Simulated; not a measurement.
# Ti: candidate structures, part 3 of 4

Aim: relax 2 candidate structures of Ti by the same steps and rank them by energy.

DFT PBEsol, scalar-relativistic, plane waves, PAW. The steps go on from the part before.

## (7) A loose first relaxation (candidate B)

File input.yaml:

```yaml
crystal:
  lattice:
    - [4.53768042, 0.0, 0.0]
    - [-2.26884021, 3.929746518, 0.0]
    - [0.0, 0.0, 4.1752337736]
  atoms:
    - { symbol: Ti, position: [0.0, 0.0, 0.25] }
    - { symbol: Ti, position: [0.0, 0.0, 0.75] }
    - { symbol: Ti, position: [0.3333333333, 0.6666666667, 0.75] }
    - { symbol: Ti, position: [0.6666666667, 0.3333333333, 0.25] }
basis:
  ecutwfc: 420
kpoints:
  mp_grid: { grid: [6, 6, 4] }
hamiltonian:
  xc: pbesol
scf:
  occupations: { method: gaussian, width: 0.1 }
  lower_state_search: "off"
output:
  forces: true
  stress: true
  eigenvalues: true
relax:
  adjacent_minimum: "off"
  f_tol: 0.04
  max_steps: 70
  cell: { stress_tol: 0.4 }
```

Standard output:

```text
Warning: RAYON_NUM_THREADS=1 ignored (pool sized by the plan → 1); use --threads N
Engine: dft, x86_64-unknown-linux-gnu
Pseudopotentials: kind: paw
Pseudopotential: Ti, paw, valence charge 12, recommended cutoff 420 eV (normal), Ti.paw
Functional definition: PBEsol
  exchange = pbesol_x
  correlation = pbesol_c
Crystal: 4 atoms, lattice volume = 74.452 Å³
Basis set: ecut = 420 eV, 1447 PW (Γ), exchange–correlation on 64×64×60 points (8 copies of the dense FFT grid, shifted against one another)
Bands: 29, of which v1, the nominal top of the filled ones, is band 24 counted from 1 (23 counted from 0)
Symmetry: 24 space group operations
Space group: P63/mmc (ITA 194), of the structure as read, at distance tolerance 4.2e-5 Å
k-points: 21 of 144
Non-local potential: Ti, projectors of the file, l = 0: 3, l = 1: 2, l = 2: 3, l = 3: 1
PAW form: soft (Blöchl's): semilocal exchange-correlation on the pseudo side does not see the compensation charge
PAW frozen core: Ti, regenerated for the run's functional, and the local potential with it (the file was generated under x = pbe(κ = 0.804, μ = 0.2195149727645171), c = pbe(β = 0.06672455060314922))
PAW one-centre angular grid: Ti, 590 points (default); XC on 64 Gauss nodes
Initial density: superposition of atomic densities (neutral atoms: chi_scale 0, normalization atom), corrected by the library's trained network
Initial wavefunctions: pseudopotential atomic-orbital guess
Functional: x = pbesol(κ = 0.804, μ = 0.12345679012345678), c = pbesol(β = 0.046)
SCF iter   1: F=—  HF=-9891.541504 eV  |F-HF|=—  |Δ(HF+E_count)|=         —  Δρ=1.35e-2  dr2=9.97e-2  ethr=1.77e-3  ⟨swp⟩=4.2  Hψ=2438  notcnv=0
preconditioner: auto → Kerker (q_TF=auto, 2.536 Å⁻¹)  [metal: Δε(μ)=0.060 eV  Ē_g=2.227 eV  σ=0.100 eV  W_gap=0.33  n_scr=20 (ndim 8)  ℏωp=17.2 eV  f_vac=0.000  D(μ)=8.48/eV (n_scr^D=132)]
SCF iter   2: F=—  HF=-9891.521513 eV  |F-HF|=—  |Δ(HF+E_count)|=   2.00e-2  Δρ=6.04e-3  dr2=1.76e-2  ethr=2.08e-4  ⟨swp⟩=2.4  Hψ=1065  notcnv=0  defer=4
SCF iter   3: F=—  HF=-9891.517624 eV  |F-HF|=—  |Δ(HF+E_count)|=   3.89e-3  Δρ=1.82e-3  dr2=1.82e-3  ethr=3.67e-5  ⟨swp⟩=2.0  Hψ=770  notcnv=0  defer=4
SCF iter   4: F=—  HF=-9891.517420 eV  |F-HF|=—  |Δ(HF+E_count)|=   2.04e-4  Δρ=4.28e-4  dr2=1.98e-4  ethr=3.80e-6  ⟨swp⟩=2.0  Hψ=754  notcnv=0  defer=4
SCF iter   5: F=—  HF=-9891.517407 eV  |F-HF|=—  |Δ(HF+E_count)|=   1.27e-5  Δρ=1.62e-4  dr2=2.25e-5  ethr=4.13e-7  ⟨swp⟩=1.6  Hψ=680  notcnv=0  defer=4
SCF iter   6: F=—  HF=-9891.517440 eV  |F-HF|=—  |Δ(HF+E_count)|=   3.25e-5  Δρ=4.97e-5  dr2=2.49e-6  ethr=4.69e-8  ⟨swp⟩=2.4  Hψ=925  notcnv=0  defer=4
SCF iter   7: F=-9891.517439 eV  HF=-9891.517439 eV  |F-HF|=2.80e-8  |Δ(HF+E_count)|=   3.91e-7  Δρ=1.16e-5  dr2=7.44e-8  ethr=2.08e-10  ⟨swp⟩=4.1  Hψ=2556  notcnv=0
SCF 1 converged in 7 iterations: F = -9891.517439 eV  dr2 = 7.44e-8
relax step   1: F+E_penalty+E_count = -9891.51743924 eV  Δ(F+E_penalty+E_count) = +0.000e0 eV  max|allowed force component| = 1.503e-16 eV/Å  Δτ_max = 0.0000 Å  P = +1.737 GPa  Ω = 74.452 Å³  (7 SCF iters, dr2 threshold 1.00e-7 eV, accepted)
Crystal: 4 atoms, lattice volume = 75.272 Å³
Basis set: ecut = 420 eV, 1473 PW (Γ), exchange–correlation on 64×64×60 points (8 copies of the dense FFT grid, shifted against one another)
Initial density: handed on by an earlier stage of this run
Initial wavefunctions: those handed on with the density
iter 1 solved again at ethr=6.64e-4 eV; its pass at ethr=3.10e-3 eV (dr2=3.19e-1 eV) is discarded
SCF iter   1: F=—  HF=-9891.559268 eV  |F-HF|=—  |Δ(HF+E_count)|=         —  Δρ=1.39e-2  dr2=3.12e-1  ethr=6.64e-4  ⟨swp⟩=1.0  Hψ=3190  notcnv=0
preconditioner: auto → Kerker (q_TF=auto, 2.531 Å⁻¹)  [metal: Δε(μ)=0.028 eV  Ē_g=2.118 eV  σ=0.100 eV  W_gap=0.16  n_scr=20 (ndim 8)  ℏωp=17.1 eV  f_vac=0.000  D(μ)=10.79/eV (n_scr^D=162)]
SCF iter   2: F=—  HF=-9891.547679 eV  |F-HF|=—  |Δ(HF+E_count)|=   1.16e-2  Δρ=4.20e-3  dr2=2.56e-2  ethr=6.50e-4  ⟨swp⟩=1.0  Hψ=609  notcnv=0
SCF iter   3: F=—  HF=-9891.545957 eV  |F-HF|=—  |Δ(HF+E_count)|=   1.72e-3  Δρ=2.13e-3  dr2=6.66e-3  ethr=5.33e-5  ⟨swp⟩=1.1  Hψ=612  notcnv=0
SCF iter   4: F=—  HF=-9891.545407 eV  |F-HF|=—  |Δ(HF+E_count)|=   5.50e-4  Δρ=2.54e-4  dr2=3.04e-5  ethr=1.39e-5  ⟨swp⟩=1.9  Hψ=698  notcnv=0
SCF iter   5: F=—  HF=-9891.545447 eV  |F-HF|=—  |Δ(HF+E_count)|=   3.97e-5  Δρ=5.46e-5  dr2=2.02e-6  ethr=6.33e-8  ⟨swp⟩=2.1  Hψ=788  notcnv=0
SCF iter   6: F=-9891.545447 eV  HF=-9891.545447 eV  |F-HF|=9.67e-8  |Δ(HF+E_count)|=   8.00e-8  Δρ=1.63e-5  dr2=2.25e-7  ethr=8.33e-10  ⟨swp⟩=6.1  Hψ=2672  notcnv=0
SCF 2 converged in 6 iterations: F = -9891.545447 eV  dr2 = 2.25e-7
relax step   2: F+E_penalty+E_count = -9891.54544655 eV  Δ(F+E_penalty+E_count) = -2.801e-2 eV  max|allowed force component| = 2.602e-16 eV/Å  Δτ_max = 0.0000 Å  P = +0.637 GPa  Ω = 75.272 Å³  energy of the carried Pulay correction = -1.596e-4 eV  (6 SCF iters, dr2 threshold 4.00e-7 eV, accepted)
Crystal: 4 atoms, lattice volume = 75.430 Å³
Basis set: ecut = 420 eV, 1485 PW (Γ), exchange–correlation on 64×64×60 points (8 copies of the dense FFT grid, shifted against one another)
iter 1 solved again at ethr=2.94e-4 eV; its pass at ethr=3.10e-3 eV (dr2=1.41e-1 eV) is discarded
SCF iter   1: F=—  HF=-9891.560022 eV  |F-HF|=—  |Δ(HF+E_count)|=         —  Δρ=9.32e-3  dr2=1.37e-1  ethr=2.94e-4  ⟨swp⟩=1.0  Hψ=3185  notcnv=0
preconditioner: auto → Kerker (q_TF=auto, 2.530 Å⁻¹)  [metal: Δε(μ)=0.052 eV  Ē_g=2.110 eV  σ=0.100 eV  W_gap=0.28  n_scr=20 (ndim 8)  ℏωp=17.1 eV  f_vac=0.000  D(μ)=9.62/eV (n_scr^D=144)]
SCF iter   2: F=—  HF=-9891.553859 eV  |F-HF|=—  |Δ(HF+E_count)|=   6.16e-3  Δρ=2.69e-3  dr2=1.16e-2  ethr=2.86e-4  ⟨swp⟩=1.0  Hψ=609  notcnv=0
SCF iter   3: F=—  HF=-9891.553063 eV  |F-HF|=—  |Δ(HF+E_count)|=   7.95e-4  Δρ=1.12e-3  dr2=1.86e-3  ethr=2.41e-5  ⟨swp⟩=1.1  Hψ=613  notcnv=0
SCF iter   4: F=—  HF=-9891.552906 eV  |F-HF|=—  |Δ(HF+E_count)|=   1.57e-4  Δρ=1.80e-4  dr2=2.43e-5  ethr=3.87e-6  ⟨swp⟩=2.0  Hψ=725  notcnv=0
SCF iter   5: F=—  HF=-9891.552953 eV  |F-HF|=—  |Δ(HF+E_count)|=   4.68e-5  Δρ=2.86e-5  dr2=7.33e-7  ethr=5.06e-8  ⟨swp⟩=2.0  Hψ=718  notcnv=0
SCF iter   6: F=-9891.552953 eV  HF=-9891.552953 eV  |F-HF|=3.42e-8  |Δ(HF+E_count)|=   1.30e-8  Δρ=7.46e-6  dr2=5.47e-8  ethr=8.33e-10  ⟨swp⟩=5.9  Hψ=2404  notcnv=0
SCF 3 converged in 6 iterations: F = -9891.552953 eV  dr2 = 5.47e-8
relax step   3: F+E_penalty+E_count = -9891.55295295 eV  Δ(F+E_penalty+E_count) = -7.506e-3 eV  max|allowed force component| = 1.422e-16 eV/Å  Δτ_max = 0.0000 Å  P = +0.242 GPa  Ω = 75.430 Å³  energy of the carried Pulay correction = -2.310e-4 eV  (6 SCF iters, dr2 threshold 4.00e-7 eV, accepted)
Initial wavefunctions: pseudopotential atomic-orbital guess (no wavefunctions were taken with the density)
iter 1 solved again at ethr=5.12e-8 eV; its pass at ethr=3.10e-3 eV (dr2=2.46e-5 eV) is discarded
SCF iter   1: F=—  HF=-9891.553101 eV  |F-HF|=—  |Δ(HF+E_count)|=         —  Δρ=2.36e-4  dr2=9.98e-7  ethr=5.12e-8  ⟨swp⟩=3.5  Hψ=3980  notcnv=0
preconditioner: auto → Kerker (q_TF=auto, 2.530 Å⁻¹)  [metal: Δε(μ)=0.085 eV  Ē_g=2.128 eV  σ=0.100 eV  W_gap=0.42  n_scr=20 (ndim 8)  ℏωp=17.1 eV  f_vac=0.000  D(μ)=7.76/eV (n_scr^D=94)]
SCF iter   2: F=—  HF=-9891.553136 eV  |F-HF|=—  |Δ(HF+E_count)|=   3.54e-5  Δρ=1.20e-4  dr2=2.46e-7  ethr=2.08e-9  ⟨swp⟩=1.2  Hψ=617  notcnv=0
iter 3 did not close the SCF: its close was put off for the readings that it lacked (scf_convergence_deferred on its scf_iter line)
SCF iter   3: F=-9891.553135 eV  HF=-9891.553135 eV  |F-HF|=1.24e-9  |Δ(HF+E_count)|=   1.43e-6  Δρ=3.10e-6  dr2=1.69e-9  ethr=5.12e-10  ⟨swp⟩=1.0  Hψ=609  notcnv=0
iter 4 did not close the SCF: its close was put off for the readings that it lacked (scf_convergence_deferred on its scf_iter line)
SCF iter   4: F=-9891.553135 eV  HF=-9891.553135 eV  |F-HF|=1.09e-11  |Δ(HF+E_count)|=  5.84e-10  Δρ=6.80e-7  dr2=2.72e-10  ethr=3.52e-12  ⟨swp⟩=2.2  Hψ=841  notcnv=0
iter 5 did not close the SCF: its close was put off for the readings that it lacked (scf_convergence_deferred on its scf_iter line)
SCF iter   5: F=-9891.553135 eV  HF=-9891.553135 eV  |F-HF|=5.46e-12  |Δ(HF+E_count)|=  3.64e-11  Δρ=1.33e-7  dr2=1.42e-11  ethr=1.00e-12  ⟨swp⟩=1.0  Hψ=609  notcnv=0
SCF iter   6: F=-9891.553135 eV  HF=-9891.553135 eV  |F-HF|=1.82e-12  |Δ(HF+E_count)|=  1.82e-12  Δρ=3.05e-8  dr2=8.23e-13  ethr=1.00e-12  ⟨swp⟩=1.6  Hψ=1391  notcnv=0
SCF 4 converged in 6 iterations: F = -9891.553135 eV  dr2 = 8.23e-13
relax step   4: F+E_penalty+E_count = -9891.55313471 eV  Δ(F+E_penalty+E_count) = -1.818e-4 eV  max|allowed force component| = 1.446e-16 eV/Å  Δτ_max = 0.0000 Å  P = +0.242 GPa  Ω = 75.430 Å³  stress off target by 3.07e-1 GPa  SCF on the basis re-selected at this cell (its energy is not comparable with the rows above)  (6 SCF iters)
basis re-selected at this cell: Δ(F+E_penalty+E_count) = -1.818e-4 eV, ΔP = -0.000 GPa vs the last step (what re-selecting the basis moved, of the pressure what is left beyond the Pulay correction that the steps carried, after the strain that the cell walked since its last selection, with what the two solves' SCF thresholds leave and, on support functions, any second-order correction that the steps lacked; it is no measure of the basis error at this ecutwfc). This SCF's stress stands 3.07e-1 GPa from its target on what of the cell is left free (relax.cell.stress_tol is 4.00e-1 GPa) and its largest allowed force component is 1.45e-16 eV/Å (relax.f_tol is 4.00e-2 eV/Å): within both
SCF converged after 6 iterations
Free energy (F): -9891.553135 eV
Harris-Foulkes:  -9891.553135 eV  (|F-HF|=1.82e-12)
Internal energy: -9891.514357 eV  (E = F + TS)
E sigma→0 (E₀):  -9891.533746 eV
Entropy (-TS):   -0.038778 eV (-9.694 meV/atom)
Fermi energy:    11.606433 eV
--- Per-component energies (eV) ---
  E_band       = -694.355100
  E_kinetic    = 1098.322592
  E_local      = -3871.169371  (includes V_loc(G=0)·N_el)
  E_nonlocal   = 46.682028
  E_hartree    = 1604.264701
  E_xc         = -385.949989
  E_vxc        = -484.988257  (∫ρ·V_xc dr)
  E_paw        = -4096.014512  (= ΣΔE_a)
  E_vpaw       = -691.731980  (= ΣTr[D̂ρ^β])
  E_aug_tail   = 0.000451  (compensation charges beyond the density's cutoff)
  E_ewald      = -4288.207795
  E_core_change = 0.557537  (= ΣΔE_core)
  E_smearing   = -0.038778  (= −TS)
  E_closure    = -0.000000  (closes the sum)
  Σ components = -9891.553135   (vs F -9891.553135, Δ=0.00e0)
--- Forces (eV/Å), atoms counted from 1 ---
  atom   1  Ti     0.00000000     0.00000000    -0.00000000
  atom   2  Ti    -0.00000000    -0.00000000     0.00000000
  atom   3  Ti     0.00000000     0.00000000    -0.00000000
  atom   4  Ti    -0.00000000    -0.00000000     0.00000000
  max |Σ_I F_I| component: 8.79e-17 eV/Å
--- Stress (GPa, compression-positive) ---
        0.307233      -0.000000       0.000000
       -0.000000       0.307233       0.000000
        0.000000       0.000000       0.110926
  P = ⅓ Tr σ = 0.2418 GPa (2.418 kbar)
--- Band table (eV; the first three rows and the last of 21) ---
  k-point 0: bands = ["-45.1424", "-45.1139", "-44.2736", "-43.3914", "-22.2523", "-21.5496", "-21.5470", "-21.5470", "-21.5324", "-21.5324", "-21.4903", "-20.5157", "-20.5157", "-19.9940", "-19.9940", "-18.3374", "6.2500", "9.9700", "9.9700", "10.3081", "10.3703", "11.2003", "11.2003", "11.5460", "11.5460", "12.0156", "12.0156", "12.7072", "12.7072"]
  k-point 1: bands = ["-45.1372", "-45.1173", "-44.1546", "-43.5315", "-21.7712", "-21.5401", "-21.5401", "-21.5308", "-21.5308", "-21.5055", "-21.5011", "-20.4476", "-20.4476", "-20.0779", "-20.0779", "-18.9714", "6.8046", "9.8399", "10.2106", "10.2106", "11.0711", "11.0711", "11.4477", "11.5014", "11.5014", "12.3373", "12.3373", "12.8372", "12.8372"]
  k-point 2: bands = ["-45.1265", "-45.1265", "-43.8534", "-43.8534", "-21.5422", "-21.5422", "-21.5312", "-21.5312", "-21.5312", "-21.5312", "-20.3906", "-20.3906", "-20.2705", "-20.2705", "-20.2705", "-20.2705", "8.2589", "8.2589", "10.5831", "10.5831", "10.5831", "10.5831", "12.2401", "12.2401", "12.2401", "12.2401", "12.8527", "12.8527", "13.6044"]
  k-point 20: bands = ["-45.1182", "-45.1182", "-43.8633", "-43.8633", "-21.6167", "-21.6167", "-21.4947", "-21.4947", "-21.4529", "-21.4529", "-20.3964", "-20.3964", "-20.3544", "-20.3544", "-20.2223", "-20.2223", "9.7334", "9.7334", "9.9424", "9.9424", "10.5264", "10.5264", "11.5898", "11.5898", "12.2138", "12.2138", "12.2224", "12.2224", "13.5567"]
--- Relaxed structure (3 steps of the walk, 3 accepted, 1 SCFs on fresh bases) ---
  F+E_penalty+E_count = -9891.55313471 eV   max|allowed force component| = 1.446e-16 eV/Å   (the final SCF, on the basis selected at the relaxed cell)
  cell:  # Å, volume = 75.4298 Å³
    - [4.508490282947214, 9.971394121713527e-33, -1.6671010352991967e-18]
    - [-2.254245141473607, 3.9044671177475796, 8.335505176496005e-19]
    - [-1.5339415521383948e-18, 1.7840142219810972e-33, 4.284991455412878]
  atoms:
    - { symbol: Ti, position: [5.89816045468591e-34, 1.4212613493409494e-33, 0.24999999999999997] }
    - { symbol: Ti, position: [-9.62964972193618e-34, -1.3395796625972169e-33, 0.75] }
    - { symbol: Ti, position: [0.33333333333333326, 0.6666666666666666, 0.75] }
    - { symbol: Ti, position: [0.6666666666666667, 0.33333333333333326, 0.24999999999999997] }
```

It took 5.4 s on 1 thread of an x86-64 CPU, shared host; peak memory 0.42 GiB.

The steps of the relaxation:

| step | energy from step 1 (eV/cell) | largest force component (eV/Å) | pressure (GPa) | volume (Å³) |
| --- | --- | --- | --- | --- |
| 1 | 0.0000 | 0.0000 | 1.74 | 74.45 |
| 2 | -0.0280 | 0.0000 | 0.64 | 75.27 |
| 3 | -0.0355 | 0.0000 | 0.24 | 75.43 |
| 4 | -0.0357 | 0.0000 | 0.24 | 75.43 |

Step 1 is the start. Step 4 repeats the geometry before it on a plane-wave basis chosen anew for that cell, so its energy need not be comparable with the rows above.

|  | before | after | change |
| --- | --- | --- | --- |
| a (Å) | 4.538 | 4.508 | -0.6 % |
| b (Å) | 4.538 | 4.508 | -0.6 % |
| c (Å) | 4.175 | 4.285 | +2.6 % |
| volume (Å³/atom) | 18.61 | 18.86 | +1.3 % |
| shortest distance (Å) | 2.088 | 2.142 | +2.6 % |
| space group (0.01 Å) | P6_3/mmc | P6_3/mmc | same |

The run keeps the 24 symmetry operations of the start, so it could not have lowered the symmetry.

(Part 3 of 4 ends here.)
